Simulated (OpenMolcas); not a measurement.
# C8H16O2 (isopropyl valerate), step by step

We compute the energy (singlet C8H16O2, HF/ANO-XS-VDZ), then the vertical excitations (singlet C8H16O2, CASSCF(2,2)/ANO-XS-VDZ), then the vertical excitations (singlet C8H16O2, CASPT2(2,2)/ANO-XS-VDZ), then a single-point energy (triplet C8H16O2, CASPT2(2,2)/ANO-XS-VDZ) of C8H16O2. 

Program for the calculation: OpenMolcas 26.06.

### Step 1. The structure to begin with

C8H16O2: 26 atoms, total charge 0, spin state singlet. As SMILES, `CCCCC(=O)OC(C)C`. The coordinates come from a GFN2-xTB relaxation. This is one conformer, not always the lowest.

Some bond lengths: C1–C2 1.524 Å, C2–C3 1.527 Å, C3–C4 1.532 Å, C4–C5 1.513 Å, C5–O6 1.204 Å, C5–O7 1.333 Å, O7–C8 1.437 Å, C8–C9 1.522 Å, C8–C10 1.525 Å, C1–H11 1.088 Å, C1–H12 1.088 Å, C1–H13 1.087 Å, C2–H14 1.092 Å, C2–H15 1.092 Å, C3–H16 1.092 Å, C3–H17 1.092 Å. Some angles: C1–C2–C3 111.6°, C2–C3–C4 112.0°, C3–C4–C5 111.0°, C4–C5–O6 125.0°, C4–C5–O7 110.8°, O6–C5–O7 124.2°, C5–O7–C8 117.7°, O7–C8–C9 107.1°, O7–C8–C10 109.7°, C9–C8–C10 112.3°.

### Step 2. A single-point energy at HF/ANO-XS-VDZ (DKH2, RICD fitting) (run 1)

Contents of geom.xyz:

```xyz
26

C     -1.347340    -2.554030    -1.963030
C     -1.462570    -1.093930    -1.543630
C     -0.248800    -0.282330    -1.990490
C     -0.372340     1.195530    -1.606010
C     -0.405770     1.364690    -0.103240
O     -1.349470     1.769510     0.524870
O      0.759520     1.010480     0.439700
C      0.883450     1.091530     1.869130
C      2.359690     1.292040     2.179090
C      0.326370    -0.177610     2.505460
H     -1.269200    -2.634910    -3.045240
H     -0.463780    -3.010400    -1.521920
H     -2.220930    -3.114790    -1.639670
H     -1.561050    -1.032620    -0.457870
H     -2.365450    -0.660210    -1.978890
H     -0.143930    -0.356270    -3.075310
H      0.654870    -0.692730    -1.535810
H     -1.288160     1.620890    -2.017250
H      0.487720     1.744890    -1.991870
H      0.297140     1.956030     2.207310
H      2.499010     1.404130     3.250220
H      2.931030     0.434490     1.833060
H      2.731790     2.182090     1.678640
H      0.447460    -0.133780     3.583930
H      0.853020    -1.049070     2.122510
H     -0.732290    -0.273640     2.276320
```

Contents of step1.inp:

```
* C8H16O2 Hartree-Fock

&GATEWAY
 Coord = geom.xyz
 Basis = ANO-XS-VDZ
 Group = NoSym
 RICD

&SEWARD
 Relativistic = R02E00

&SCF
 PrOrbitals = 1 1
```

Command:

```
$ export MOLCAS_MEM=1860
$ pymolcas step1.inp > step1.log
```

Output:

```text
--- Start Module: gateway ---
[...]
--- Stop Module: gateway /rc=_RC_ALL_IS_WELL_ ---
--- Start Module: seward ---
[...]
      Basis functions          122
--- Stop Module: seward /rc=_RC_ALL_IS_WELL_ ---
[...]
--- Start Module: scf ---
[...]
       Convergence after  13 Iterations
[...]
::    Total SCF energy                               -462.0216072565
[...]
      Total spin, S                                     0.0000000000
[...]
      Total electronic charge=   80.000000
      Total            charge=   -0.000000
[...]
      Dipole Moment (debye):
      Origin of the operator (angstrom)=   -0.0817    0.3529    0.0505
                   X=  1.8494E+00               Y= -9.8871E-01               Z= -3.0569E-01           Total=  2.1192E+00
      Quadrupole Moment (debye*angstrom):
[...]
--- Stop Module: scf /rc=_RC_ALL_IS_WELL_ ---
[...]
```

Wall time 7.5 s (1 thread of Arm Neoverse V1, shared host); peak memory 0.081 GiB.

### Step 3. The vertical excitations at CASSCF(2,2)/ANO-XS-VDZ (DKH2, RICD fitting, 3 states averaged) (run 2)

geom.xyz is that of step 2.

Contents of step2.input:

```
* C8H16O2 CASSCF
&GATEWAY
Coord = geom.xyz
Basis = ANO-XS-VDZ
Group = NoSym
RICD
&SEWARD
Relativistic = R02E00
&RASSCF
FileOrb = $CurrDir/step1.ScfOrb
Spin = 1
Nactel = 2 0 0
Inactive = 39
Ras2 = 2
CIRoot = 3 3 1
OrbListing = Nothing
```

Command:

```
$ export MOLCAS_MEM=1860
$ pymolcas step2.input > step2.log
```

Output:

```text
--- Start Module: gateway ---
[...]
--- Stop Module: gateway /rc=_RC_ALL_IS_WELL_ ---
--- Start Module: seward ---
[...]
      Basis functions          122
--- Stop Module: seward /rc=_RC_ALL_IS_WELL_ ---
[...]
--- Start Module: rasscf ---
[...]
      Number of active orbitals                  2
[...]
      Spin quantum number                      0.0
[...]
      Active orbitals                            2
[...]
      Number of CSFs                             3
[...]
      Number of root(s) required                 3
[...]
      Convergence after 18 iterations
[...]
      printout of CI-coefficients larger than  0.05 for root  1
      energy=    -462.001612
      conf/sym  11     Coeff  Weight
             1  20   0.96474 0.93072
             2  ud  -0.26280 0.06907
[...]
      Natural orbitals and occupation numbers for root  1
      sym 1:   1.999166   0.000834
      Natural orbitals and occupation numbers for root  2
      sym 1:   1.000661   0.999339
      Natural orbitals and occupation numbers for root  3
      sym 1:   0.000834   1.999166
      ************************************************************************************************************************
      *                                                    Final results                                                     *
[...]
::    RASSCF root number  1 Total energy:   -462.00161162
::    RASSCF root number  2 Total energy:   -461.79499904
::    RASSCF root number  3 Total energy:   -461.44122252
[...]
      Total electronic charge=   80.000000
      Total            charge=   -0.000000
[...]
      Dipole Moment (debye):
      Origin of the operator (angstrom)=   -0.0817    0.3529    0.0505
                   X= -1.1479E+00               Y=  3.1182E-01               Z=  1.5631E+00           Total=  1.9642E+00
      Quadrupole Moment (debye*angstrom):
[...]
--- Stop Module: rasscf /rc=_RC_ALL_IS_WELL_ ---
[...]
```

Run time: 14 s. Hardware: 1 thread of Arm Neoverse V1, shared host; peak memory 0.084 GiB.

The roots found:

```
excited state  energy (eV)
            1        5.622
            2       15.249
```

Run 3 isn't shown in full; the table further down has it.

### Step 4. The triplet: the energy at CASPT2(2,2)/ANO-XS-VDZ (DKH2, RICD fitting, ipea shift 0.25 Eh, pt2 variant SS) (run 4)

Contents of step4.inp:

```
&GATEWAY
COORD
26
angstrom
C       -1.347340      -2.554030      -1.963030
C       -1.462570      -1.093930      -1.543630
C       -0.248800      -0.282330      -1.990490
C       -0.372340       1.195530      -1.606010
C       -0.405770       1.364690      -0.103240
O       -1.349470       1.769510       0.524870
O        0.759520       1.010480       0.439700
C        0.883450       1.091530       1.869130
C        2.359690       1.292040       2.179090
C        0.326370      -0.177610       2.505460
H       -1.269200      -2.634910      -3.045240
H       -0.463780      -3.010400      -1.521920
H       -2.220930      -3.114790      -1.639670
H       -1.561050      -1.032620      -0.457870
H       -2.365450      -0.660210      -1.978890
H       -0.143930      -0.356270      -3.075310
H        0.654870      -0.692730      -1.535810
H       -1.288160       1.620890      -2.017250
H        0.487720       1.744890      -1.991870
H        0.297140       1.956030       2.207310
H        2.499010       1.404130       3.250220
H        2.931030       0.434490       1.833060
H        2.731790       2.182090       1.678640
H        0.447460      -0.133780       3.583930
H        0.853020      -1.049070       2.122510
H       -0.732290      -0.273640       2.276320
BASIS = ANO-XS-VDZ
GROUP = NoSym
RICD
&SEWARD
RELATIVISTIC = R02E00
&RASSCF
FILEORB = $CurrDir/step2.RasOrb
SPIN = 3
NACTEL = 2 0 0
INACTIVE = 39
RAS2 = 2
ORBLISTING = Nothing
&CASPT2
IMAGINARY = 0.2
&RASSI
NROFJOBIPHS = 1 all
IPHNAMES
JOBMIX
EJOB
```

Command:

```
$ export MOLCAS_MEM=1860
$ pymolcas step4.inp > step4.log
```

Output:

```text
--- Start Module: gateway ---
[...]
--- Stop Module: gateway /rc=_RC_ALL_IS_WELL_ ---
[...]
      Basis functions          122
[...]
      Number of active orbitals                  2
[...]
      Spin quantum number                      1.0
[...]
      Active orbitals                            2
[...]
      Number of CSFs                             1
[...]
      Number of root(s) required                 1
[...]
      Convergence after 20 iterations
[...]
      printout of CI-coefficients larger than  0.05 for root  1
      energy=    -461.857656
      conf/sym  11     Coeff  Weight
             1  uu   1.00000 1.00000
      Natural orbitals and occupation numbers for root  1
      sym 1:   1.000000   1.000000
      ************************************************************************************************************************
      *                                                    Final results                                                     *
[...]
::    RASSCF root number  1 Total energy:   -461.85765558
[...]
      Total electronic charge=   80.000000
      Total            charge=   -0.000000
[...]
      Dipole Moment (debye):
      Origin of the operator (angstrom)=   -0.0817    0.3529    0.0505
                   X=  4.3505E-01               Y= -1.7446E-01               Z=  8.7279E-01           Total=  9.9069E-01
      Quadrupole Moment (debye*angstrom):
[...]
--- Start Module: caspt2 ---
[...]
      E2 (Variational):          -0.8987976246
      Total energy:            -462.7564532021
[...]
      Reference weight:           0.75298
[...]
::    CASPT2 Root  1     Total energy:   -462.75645320
[...]
--- Stop Module: caspt2 /rc=_RC_ALL_IS_WELL_ ---
[...]
--- Start Module: rassi ---
[...]
 ###    WARNING: EJOB used when HEFF is available, possible                  ###
 ###    extra interaction between states is ignored!                         ###
 ###############################################################################
[...]
::    RASSI State    1     Total energy:    -462.75645320209395
[...]
  SPIN-FREE ENERGIES:
  (Shifted by EMIN (a.u.) =       -462.7564532021)
 SF State       Relative EMIN(au)   Rel lowest level(eV)    D:o, cm**(-1)
     1             0.0000000000        0.0000000000              0.0000
[...]
--- Stop Module: rassi /rc=_RC_ALL_IS_WELL_ ---
[...]
```

It took 17 s on 1 thread of Arm Neoverse V1, shared host; peak memory 0.095 GiB.

### Step 5. Overview of the runs

```
run                                                                                               level     task      active rule  partner  energy (Eh)  dipole moment (D) of the reference  wall time
  1                                                                  HF/ANO-XS-VDZ (DKH2, RICD fitting)   energy                –     base  -462.021607                                2.12      7.5 s
  2                                      CASSCF(2,2)/ANO-XS-VDZ (DKH2, RICD fitting, 3 states averaged)  excited  frontier window     base  -462.001612                                2.78       14 s
  3  CASPT2(2,2)/ANO-XS-VDZ (DKH2, RICD fitting, ipea shift 0.25 Eh, pt2 variant MS, 3 states averaged)  excited  frontier window     base  -462.970034                                2.78       21 s
  4                     CASPT2(2,2)/ANO-XS-VDZ (DKH2, RICD fitting, ipea shift 0.25 Eh, pt2 variant SS)   energy  frontier window  triplet            –                                   –       17 s
```

### Step 6. What came out

```
                                                                        quantity          value
                  run 3, CASPT2(2,2)/ANO-XS-VDZ: energy of the lowest of 3 roots  -462.97003 Eh
                   run 3, CASPT2(2,2)/ANO-XS-VDZ: dipole moment (CASSCF density)         2.78 D
run 3, CASPT2(2,2)/ANO-XS-VDZ: lowest excitation energy within this active space        5.53 eV
```

All runs together took 60 s, the longest 21 s. 1 of the 4 runs ended normally but are set aside, since settings or state are in doubt.
